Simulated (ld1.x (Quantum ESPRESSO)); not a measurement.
**Terbium: generating and testing an ultrasoft potential**

Aim: build the potential from the settings below, then test how well it stands in for the atom: other configurations, scattering, ghost states and the plane-wave cutoff that it needs.

The numbers are computed with ld1.x (Quantum ESPRESSO) 7.5 (PBEsol, scalar-relativistic, spin-unpolarised reference atom).

### Step 1. The atom and the settings

The settings as typed:

| Item | Value |
| --- | --- |
| element | terbium (Tb, Z = 65) |
| type | ultrasoft |
| frozen core | [Kr] 4d10 |
| valence charge | 19 |
| reference configuration | 4f9 5s2 5p6 5d1 6s1 6p0 |
| partial waves | 5s (bound): rcut 1.70, rcutus 1.85 bohr; 6s (bound): rcut 1.70, rcutus 1.85 bohr; 5p (bound): rcut 2.10, rcutus 2.30 bohr; 6p (bound, empty): rcut 2.10, rcutus 2.30 bohr; 5d (bound): rcut 3.25, rcutus 4.10 bohr; 5d channel at 0.25 Ry: rcut 3.25, rcutus 4.10 bohr; 4f (bound): rcut 0.75, rcutus 0.85 bohr; 4f channel at 0.4 Ry: rcut 0.75, rcutus 0.85 bohr |
| local potential | all-electron potential smoothed inside 2.30 bohr (lloc = -1) |
| core correction | not asked for |
| augmentation charge | PSQ, radius 0.75 bohr |

An earlier all-electron run gives the scale for the radii.

All-electron outer shells of the reference configuration (PBEsol, scalar-relativistic, ld1.x):

```
shell  level (eV)  outermost node (bohr)  outermost maximum (bohr)
   4p     -279.29                   0.28                      0.53
   4d     -146.02                   0.26                      0.55
   5s      -46.63                   0.64                      1.18
   5p      -24.03                   0.69                      1.35
   6s       -3.47                   1.61                      3.58
   4f       -2.27                      –                      0.56
   6p       -1.10                   1.97                      5.08
   5d       -0.94                   0.78                      2.20
```

### Step 2. The generation run

Tb.in

```
 &input
   title='Tb', zed=65., rel=1, dft='PBESOL', iswitch=3,
   config='[Xe] 4f9 5d1 6s1 6p0',
   nld=4, rlderiv=4.45, eminld=-5.0, emaxld=5.0, deld=0.02
 /
 &inputp
   pseudotype=3, tm=.true., lloc=-1, rcloc=2.30,
   nlcc=.false.,
   which_augfun='PSQ', rmatch_augfun=0.75,
   file_pseudopw='Tb.UPF', file_wfcaegen='ae.wfc', file_wfcncgen='nc.wfc', file_beta='beta', file_chi='chi', file_wfcusgen='us.wfc'
 /
8
5S  1  0   2.00   0.00  1.70  1.85  0.0
6S  2  0   1.00   0.00  1.70  1.85  0.0
5P  2  1   6.00   0.00  2.10  2.30  0.0
6P  3  1   0.00   0.00  2.10  2.30  0.0
5D  3  2   1.00   0.00  3.25  4.10  0.0
5D  3  2   0.00   0.25  3.25  4.10  0.0
4F  4  3   9.00   0.00  0.75  0.85  0.0
4F  4  3   0.00   0.40  0.75  0.85  0.0
 &test
   configts(1)='4f9 5s2 5p6 5d1 6s1 6p0'
 /
```

The run is started by

```bash
$ ld1.x < Tb.in > Tb.out
```

Output in Tb.out (without the banner and most projector matrices):

```text
     Program LD1 v.7.5
     --------------------------- All-electron run ----------------------------

     Tb
     scalar relativistic calculation

     atomic number is 65.00
     dft =PBESOL   lsd =0 sic =0 latt =0  beta=0.20 tr2=1.0E-14
     Exchange-correlation= PBESOL
                           (   1   4  10   8   0   0   0)
     mesh =1263 r(mesh) =  99.54529 a.u. xmin = -7.00 dx = 0.01250
     1 Ry =  13.60569312 eV, c = 137.03599908

     n l     nl                  e(Ry)          e(Ha)          e(eV)
     1 0     1S 1( 2.00)     -3810.1817     -1905.0908    -51840.1625
     2 0     2S 1( 2.00)      -631.5796      -315.7898     -8593.0780
     2 1     2P 1( 6.00)      -561.2510      -280.6255     -7636.2095
     3 0     3S 1( 2.00)      -140.0219       -70.0110     -1905.0955
     3 1     3P 1( 6.00)      -118.3374       -59.1687     -1610.0627
     4 0     4S 1( 2.00)       -27.6670       -13.8335      -376.4292
     4 1     4P 1( 6.00)       -20.5273       -10.2637      -279.2882
     3 2     3D 1(10.00)       -90.0794       -45.0397     -1225.5922
     5 0     5S 1( 2.00)        -3.4273        -1.7137       -46.6311
     5 1     5P 1( 6.00)        -1.7662        -0.8831       -24.0309
     4 2     4D 1(10.00)       -10.7320        -5.3660      -146.0163
     4 3     4F 1( 9.00)        -0.1665        -0.0833        -2.2658
     5 2     5D 1( 1.00)        -0.0692        -0.0346        -0.9416
     6 0     6S 1( 1.00)        -0.2554        -0.1277        -3.4744
     6 1     6P 1( 0.00)        -0.0806        -0.0403        -1.0963

     final scf error:  3.6E-15 reached in  30 iterations

     Etot =  -23409.847738 Ry,  -11704.923869 Ha, -318507.204377 eV

     Ekin =   25196.311452 Ry,   12598.155726 Ha,  342813.281448 eV
     Encl =  -57224.484256 Ry,  -28612.242128 Ha, -778578.771910 eV
     Eh   =    9122.250688 Ry,    4561.125344 Ha,  124114.543452 eV
     Exc  =    -503.925622 Ry,    -251.962811 Ha,   -6856.257367 eV

     normalization and overlap integrals

     s(1S/1S) =  1.000000  <r> =   0.0215  <r2> =    0.0006  r(max) =   0.0136
     s(2S/2S) =  1.000000  <r> =   0.0915  <r2> =    0.0099  r(max) =   0.0772
     s(2P/2P) =  1.000000  <r> =   0.0809  <r2> =    0.0080  r(max) =   0.0632
     s(3S/3S) =  1.000000  <r> =   0.2395  <r2> =    0.0655  r(max) =   0.2205
     s(3P/3P) =  1.000000  <r> =   0.2382  <r2> =    0.0657  r(max) =   0.2150
     s(4S/4S) =  1.000000  <r> =   0.5415  <r2> =    0.3311  r(max) =   0.5031
     s(4P/4P) =  1.000000  <r> =   0.5737  <r2> =    0.3745  r(max) =   0.5289
     s(3D/3D) =  1.000000  <r> =   0.2166  <r2> =    0.0551  r(max) =   0.1761
     s(5S/5S) =  1.000000  <r> =   1.3280  <r2> =    1.9880  r(max) =   1.1772
     s(5P/5P) =  1.000000  <r> =   1.5793  <r2> =    2.8479  r(max) =   1.3507
     s(4D/4D) =  1.000000  <r> =   0.6238  <r2> =    0.4518  r(max) =   0.5491
     s(4F/4F) =  1.000001  <r> =   0.9161  <r2> =    1.1952  r(max) =   0.5561
     s(5D/5D) =  1.000000  <r> =   3.8346  <r2> =   19.4673  r(max) =   2.1992
     s(6S/6S) =  1.000000  <r> =   4.2671  <r2> =   20.8172  r(max) =   3.5809
     s(6P/6P) =  1.000000  <r> =   6.2719  <r2> =   45.7515  r(max) =   5.0815

     ------------------------ End of All-electron run ------------------------

     --------------------- Generating US pseudopotential ---------------------

      Generating local potential from pseudized AE potential:
      Matching radius rcloc =   2.3000

      Local pseudo, rcloc= 2.283 Estimated cut-off energy=     4.81 Ry
      Wfc-us  5S rcutus= 1.869  Estimated cut-off energy=    15.18 Ry
      Wfc-us  6S rcutus= 1.869  Estimated cut-off energy=    28.81 Ry
      Wfc-us  5P rcutus= 2.283  Estimated cut-off energy=    16.07 Ry
      Wfc-us  6P rcutus= 2.283  Estimated cut-off energy=    28.50 Ry
      Wfc-us  5D rcutus= 4.058  Estimated cut-off energy=     6.92 Ry
      Wfc-us  5D rcutus= 4.058  Estimated cut-off energy=    11.16 Ry
      Wfc-us  4F rcutus= 0.840  Estimated cut-off energy=   220.45 Ry
      Wfc-us  4F rcutus= 0.840  Estimated cut-off energy=   222.72 Ry

     Q pseudized with Bessel functions
     Expected ecutrho=     938.9526 due to l1=  3   l2=  3

     ------------------- End of pseudopotential generation -------------------

     [... the all-electron block is printed once more ...]


     Computing logarithmic derivative in   4.45658
     Computing logarithmic derivative in   4.45658
     Computing the partial wave expansion
     R is outside the sphere for l=    0 j= 0.00
     R is outside the sphere for l=    0 j= 0.00
     R is outside the sphere for l=    1 j= 0.00
     R is outside the sphere for l=    1 j= 0.00
     R is outside the sphere for l=    2 j= 0.00
     R is outside the sphere for l=    2 j= 0.00
     R is outside the sphere for l=    3 j= 0.00
     R is outside the sphere for l=    3 j= 0.00

     ---------------------- Testing the pseudopotential ----------------------

     Tb
     scalar relativistic calculation

     atomic number is 65.00   valence charge is 19.00
     dft =PBESOL   lsd =0 sic =0 latt =0  beta=0.20 tr2=1.0E-14
     mesh =1263 r(mesh) =  99.54529 xmin = -7.00 dx = 0.01250

     n l     nl             e AE (Ry)        e PS (Ry)    De AE-PS (Ry)
     4 3     4F   1( 9.00)       -0.16653       -0.16650       -0.00003
     1 0     5S   1( 2.00)       -3.42732       -3.42731       -0.00002
     2 1     5P   1( 6.00)       -1.76624       -1.76623       -0.00001
     3 2     5D   1( 1.00)       -0.06920       -0.06920       -0.00000
     2 0     6S   1( 1.00)       -0.25536       -0.25536       -0.00000
     3 1     6P   1( 0.00)       -0.08058       -0.08058       -0.00000

     eps = 4.9E-15  iter = 11

     Etot =  -23409.847738 Ry,  -11704.923869 Ha, -318507.204377 eV
     Etotps =  -259.589030 Ry,    -129.794515 Ha,   -3531.888687 eV

     Ekin =     202.451957 Ry,     101.225979 Ha,    2754.499205 eV
     Encl =    -557.186591 Ry,    -278.593295 Ha,   -7580.909767 eV
     Ehrt =     248.689390 Ry,     124.344695 Ha,    3383.591519 eV
     Ecxc =     -26.930715 Ry,     -13.465357 Ha,    -366.411041 eV
     Epseu=    -126.613072 Ry,     -63.306536 Ha,   -1722.658603 eV

     ---------------------- End of pseudopotential test ----------------------
```

Wall time 2.1 s (1 thread of Neoverse-V2, shared host). (Generation and the later configuration tests together.)

Partial waves on a coarse radial grid (AE all-electron, PS pseudo):

```csv
r (bohr),5d AE,5d PS,6p AE,6p PS
0.205,0.0725,0.0007,-0.0534,-0.0237
0.410,-0.1805,0.0054,0.0893,-0.0850
0.615,-0.1381,0.0174,0.0358,-0.1593
0.820,0.0353,0.0393,-0.0784,-0.2182
1.025,0.2027,0.0717,-0.1486,-0.2413
1.230,0.3282,0.1143,-0.1643,-0.2235
1.435,0.4124,0.1648,-0.1407,-0.1739
1.640,0.4641,0.2200,-0.0943,-0.1082
1.845,0.4926,0.2761,-0.0369,-0.0403
2.050,0.5051,0.3289,0.0237,0.0235
2.255,0.5070,0.3750,0.0831,0.0831
2.460,0.5021,0.4114,0.1387,0.1387
2.665,0.4930,0.4366,0.1895,0.1895
2.870,0.4814,0.4507,0.2350,0.2350
3.075,0.4685,0.4545,0.2752,0.2752
3.280,0.4550,0.4502,0.3103,0.3103
3.485,0.4411,0.4402,0.3405,0.3405
3.690,0.4271,0.4272,0.3660,0.3660
3.895,0.4130,0.4130,0.3871,0.3871
4.100,0.3988,0.3988,0.4040,0.4040
4.305,0.3846,0.3846,0.4170,0.4170
4.510,0.3703,0.3703,0.4264,0.4264
4.715,0.3561,0.3561,0.4325,0.4325
4.920,0.3419,0.3419,0.4356,0.4356
5.125,0.3278,0.3278,0.4360,0.4360
5.330,0.3138,0.3138,0.4340,0.4340
```

### Step 3. Testing the new file in other configurations

Tb.test.in

```
 &input
   title='Tb', zed=65., rel=1, dft='PBESOL', iswitch=2,
   config='[Xe] 4f9 5d1 6s1 6p0'
 /
 &test
   file_pseudo='Tb.UPF', nconf=8,
   configts(1)='4f9 5s2 5p6 5d1 6s1 6p0',
   configts(2)='4f9 5s2 5p6 5d0 6s2 6p0',
   configts(3)='4f9 5s2 5p6 5d0 6s1 6p0',
   configts(4)='4f9 5s2 5p6 5d0 6s0 6p0',
   configts(5)='4f9 5s2 5p6 5d0.5 6s1.5 6p0',
   configts(6)='4f8 5s2 5p6 5d1 6s2 6p0',
   configts(7)='4f8 5s2 5p6 5d1 6s1 6p0',
   configts(8)='4f8 5s2 5p6 5d0 6s2 6p0'
 /
```

The run is started by

```bash
$ ld1.x < Tb.test.in > Tb.test.out
```

Tb.test.out, the pseudopotential blocks, each with the warnings that came before it:

```text
     ---------------------- Testing the pseudopotential ----------------------

     Tb
     scalar relativistic calculation

     atomic number is 65.00   valence charge is 19.00
     dft =PBESOL   lsd =0 sic =0 latt =0  beta=0.20 tr2=1.0E-14
     mesh =1263 r(mesh) =  99.54529 xmin = -7.00 dx = 0.01250

     n l     nl             e AE (Ry)        e PS (Ry)    De AE-PS (Ry)
     4 3     4F   1( 9.00)       -0.16653       -0.16650       -0.00003
     1 0     5S   1( 2.00)       -3.42732       -3.42731       -0.00002
     2 1     5P   1( 6.00)       -1.76624       -1.76623       -0.00001
     3 2     5D   1( 1.00)       -0.06920       -0.06920       -0.00000
     2 0     6S   1( 1.00)       -0.25536       -0.25536       -0.00000
     3 1     6P   1( 0.00)       -0.08058       -0.08058       -0.00000

     eps = 9.9E-15  iter = 10

     Etot =  -23409.847738 Ry,  -11704.923869 Ha, -318507.204377 eV
     Etotps =  -259.589030 Ry,    -129.794515 Ha,   -3531.888676 eV

     Ekin =     202.451958 Ry,     101.225979 Ha,    2754.499215 eV
     Encl =    -557.186590 Ry,    -278.593295 Ha,   -7580.909759 eV
     Ehrt =     248.689389 Ry,     124.344695 Ha,    3383.591513 eV
     Ecxc =     -26.930715 Ry,     -13.465357 Ha,    -366.411041 eV
     Epseu=    -126.613072 Ry,     -63.306536 Ha,   -1722.658604 eV

     ---------------------- End of pseudopotential test ----------------------

     Warning: n=3, l=2 expected 0 nodes, found 1
     ---------------------- Testing the pseudopotential ----------------------

     Tb
     [...]
     n l     nl             e AE (Ry)        e PS (Ry)    De AE-PS (Ry)
     4 3     4F   1( 9.00)       -0.22576       -0.22991        0.00415
     1 0     5S   1( 2.00)       -3.49275       -3.49215       -0.00060
     2 1     5P   1( 6.00)       -1.82673       -1.82519       -0.00154
     3 2     5D   1( 0.00)       -0.09690       -0.09690        0.00000
     2 0     6S   1( 2.00)       -0.27360       -0.27346       -0.00013
     3 1     6P   1( 0.00)       -0.08480       -0.08470       -0.00010

     eps = 8.7E-15  iter = 10

     Etot =  -23410.029872 Ry,  -11705.014936 Ha, -318509.682433 eV
     Etotps =  -259.768681 Ry,    -129.884341 Ha,   -3534.332963 eV
     dEtot_ae =      -0.182134 Ry
     dEtot_ps =      -0.179652 Ry,   Delta E=      -0.002482 Ry

     [...]
     ---------------------- End of pseudopotential test ----------------------

     ---------------------- Testing the pseudopotential ----------------------

     Tb
     [...]
     n l     nl             e AE (Ry)        e PS (Ry)    De AE-PS (Ry)
     4 3     4F   1( 9.00)       -0.69342       -0.69752        0.00410
     1 0     5S   1( 2.00)       -3.96553       -3.96504       -0.00049
     2 1     5P   1( 6.00)       -2.29830       -2.29696       -0.00134
     3 2     5D   1( 0.00)       -0.51242       -0.51242        0.00000
     2 0     6S   1( 1.00)       -0.64166       -0.64151       -0.00014
     3 1     6P   1( 0.00)       -0.39401       -0.39410        0.00009

     eps = 4.0E-15  iter = 11

     Etot =  -23409.575763 Ry,  -11704.787881 Ha, -318503.503969 eV
     Etotps =  -259.314524 Ry,    -129.657262 Ha,   -3528.153837 eV
     dEtot_ae =       0.271975 Ry
     dEtot_ps =       0.274506 Ry,   Delta E=      -0.002531 Ry

     [...]
     ---------------------- End of pseudopotential test ----------------------

     ---------------------- Testing the pseudopotential ----------------------

     Tb
     [...]
     n l     nl             e AE (Ry)        e PS (Ry)    De AE-PS (Ry)
     4 3     4F   1( 9.00)       -1.23856       -1.24235        0.00380
     1 0     5S   1( 2.00)       -4.51730       -4.51684       -0.00046
     2 1     5P   1( 6.00)       -2.84570       -2.84458       -0.00113
     3 2     5D   1( 0.00)       -0.99389       -0.99389        0.00000
     2 0     6S   1( 0.00)       -1.04021       -1.03996       -0.00025
     3 1     6P   1( 0.00)       -0.72765       -0.72890        0.00125

     eps = 7.5E-15  iter =  9

     Etot =  -23408.736860 Ry,  -11704.368430 Ha, -318492.090118 eV
     Etotps =  -258.475461 Ry,    -129.237731 Ha,   -3516.737805 eV
     dEtot_ae =       1.110878 Ry
     dEtot_ps =       1.113568 Ry,   Delta E=      -0.002691 Ry

     [...]
     ---------------------- End of pseudopotential test ----------------------

     ---------------------- Testing the pseudopotential ----------------------

     Tb
     [...]
     n l     nl             e AE (Ry)        e PS (Ry)    De AE-PS (Ry)
     4 3     4F   1( 9.00)       -0.19059       -0.19127        0.00067
     1 0     5S   1( 2.00)       -3.45426       -3.45321       -0.00104
     2 1     5P   1( 6.00)       -1.79096       -1.78958       -0.00138
     3 2     5D   1( 0.50)       -0.07945       -0.08110        0.00166
     2 0     6S   1( 1.50)       -0.26212       -0.26161       -0.00051
     3 1     6P   1( 0.00)       -0.08102       -0.08064       -0.00038

     eps = 2.8E-15  iter = 12

     Etot =  -23409.939965 Ry,  -11704.969982 Ha, -318508.459185 eV
     Etotps =  -259.680846 Ry,    -129.840423 Ha,   -3533.137898 eV
     dEtot_ae =      -0.092227 Ry
     dEtot_ps =      -0.091816 Ry,   Delta E=      -0.000411 Ry

     [...]
     ---------------------- End of pseudopotential test ----------------------
```

3 tests gave no usable energy difference (4f8 5s2 5p6 5d1 6s2 6p0; 4f8 5s2 5p6 5d1 6s1 6p0; 4f8 5s2 5p6 5d0 6s2 6p0); the test run stopped with "negative rho".

Energies count from the reference configuration 4f9 5s2 5p6 5d1 6s1 6p0; the error is all-electron less pseudo. A star marks tests that logged a warning.

```tsv
valence configuration	charge	ΔE all-electron (eV)	error AE − PS (meV)
4f9 5s2 5p6 5d0 6s2 6p0 *	0	-2.478	-34
4f9 5s2 5p6 5d0 6s1 6p0	+1	3.700	-34
4f9 5s2 5p6 5d0 6s0 6p0	+2	15.114	-37
4f9 5s2 5p6 5d0.5 6s1.5 6p0	0	-1.255	-5.6
```

### Step 4. Does it scatter like the atom?

Taken from the files of the generation run. The phase is arctan(r·u′/u) with u = r·R, unwrapped, with energies in Ry. A pole is an energy at which the radial function vanishes at the test radius. The pseudo phase is shifted by a multiple of π to meet the all-electron one at the reference energy. Levels narrower than the energy grid can be missing from the poles. Left out: s, p, where the overlap operator is not positive , so their phases aren't trusted. The last column is the largest difference on the grid between −1 and +1 Ry.

| channel | radius (bohr) | reference (Ry) | poles AE | poles PS | window around the reference with phases within 0.05 rad (Ry) | largest difference near zero (rad) |
| --- | --- | --- | --- | --- | --- | --- |
| d | 4.46 | -0.07 | 0.12, 2.05 | 0.10, 2.81 | below 0.1 | 0.488 |
| f | 4.46 | -0.17 | -0.17, 1.57, 3.99 | -0.17, 1.57, 4.00 | the whole range | 0.000 |

Phases (rad) along the scan:

```csv
E (Ry),d AE,d PS,f AE,f PS
-5.00,1.470,1.470,1.473,1.473
-4.48,1.464,1.464,1.468,1.468
-3.96,1.458,1.457,1.462,1.462
-3.44,1.449,1.449,1.455,1.455
-2.92,1.439,1.438,1.446,1.446
-2.40,1.425,1.424,1.435,1.435
-1.88,1.405,1.404,1.420,1.420
-1.36,1.375,1.373,1.399,1.399
-0.84,1.316,1.313,1.365,1.365
-0.32,1.081,1.076,1.297,1.297
0.20,-1.664,-1.663,-1.991,-1.991
0.72,-2.278,-2.187,-3.315,-3.315
1.24,-4.386,-4.180,-4.573,-4.573
1.76,-4.651,-4.558,-4.770,-4.770
2.28,-4.752,-4.659,-5.004,-5.002
2.80,-4.855,-4.712,-7.275,-7.265
3.32,-5.208,-4.751,-7.739,-7.737
3.84,-7.462,-4.788,-7.835,-7.833
4.36,-7.735,-4.834,-7.898,-7.896
4.88,-7.811,-4.910,-7.982,-7.975
```

### Step 5. Cutoff and ghost test in a Bessel basis

This step uses the generator's waves and projectors in a separate script. Basis: spherical Bessel functions vanishing at 20 bohr, q² up to the cutoff; potential fixed at the reference.

No cutoffs are read. The overlap operator is not positive in s, p (lowest eigenvalue -7729.696), so the test is not defined there. The ghost test is not conclusive.

### Step 6. Outcome

| quantity | value |
| --- | --- |
| cutoffs | not determined |
| bound ghosts | not determined |
| largest test error (AE − PS) | -37 meV, for 4f9 5s2 5p6 5d0 6s0 6p0 (3 tests unsolved) |
| largest phase difference near zero energy, channels read | 0.488 rad |
| lowest eigenvalue of the overlap (Bessel basis) | -7729.696 (s) |
| density cutoff estimated by the generator | 939 Ry |

**Reading.** The overlap operator is not positive definite in s, p, so a plane-wave run would break down once the basis is large enough. The worst unpolarised test, 4f9 5s2 5p6 5d0 6s0 6p0, is off by 37 meV on 15.1 eV; by total energies transferability rates as fair where solved. The test run broke off, so later configurations gave nothing; the verdict rests on few tests. No cutoffs are read. Ghosts could not be judged. Near zero energy the largest phase difference among the channels read is 0.49 rad, in the d channel. These are tests on the free atom; a crystal test is still owed.
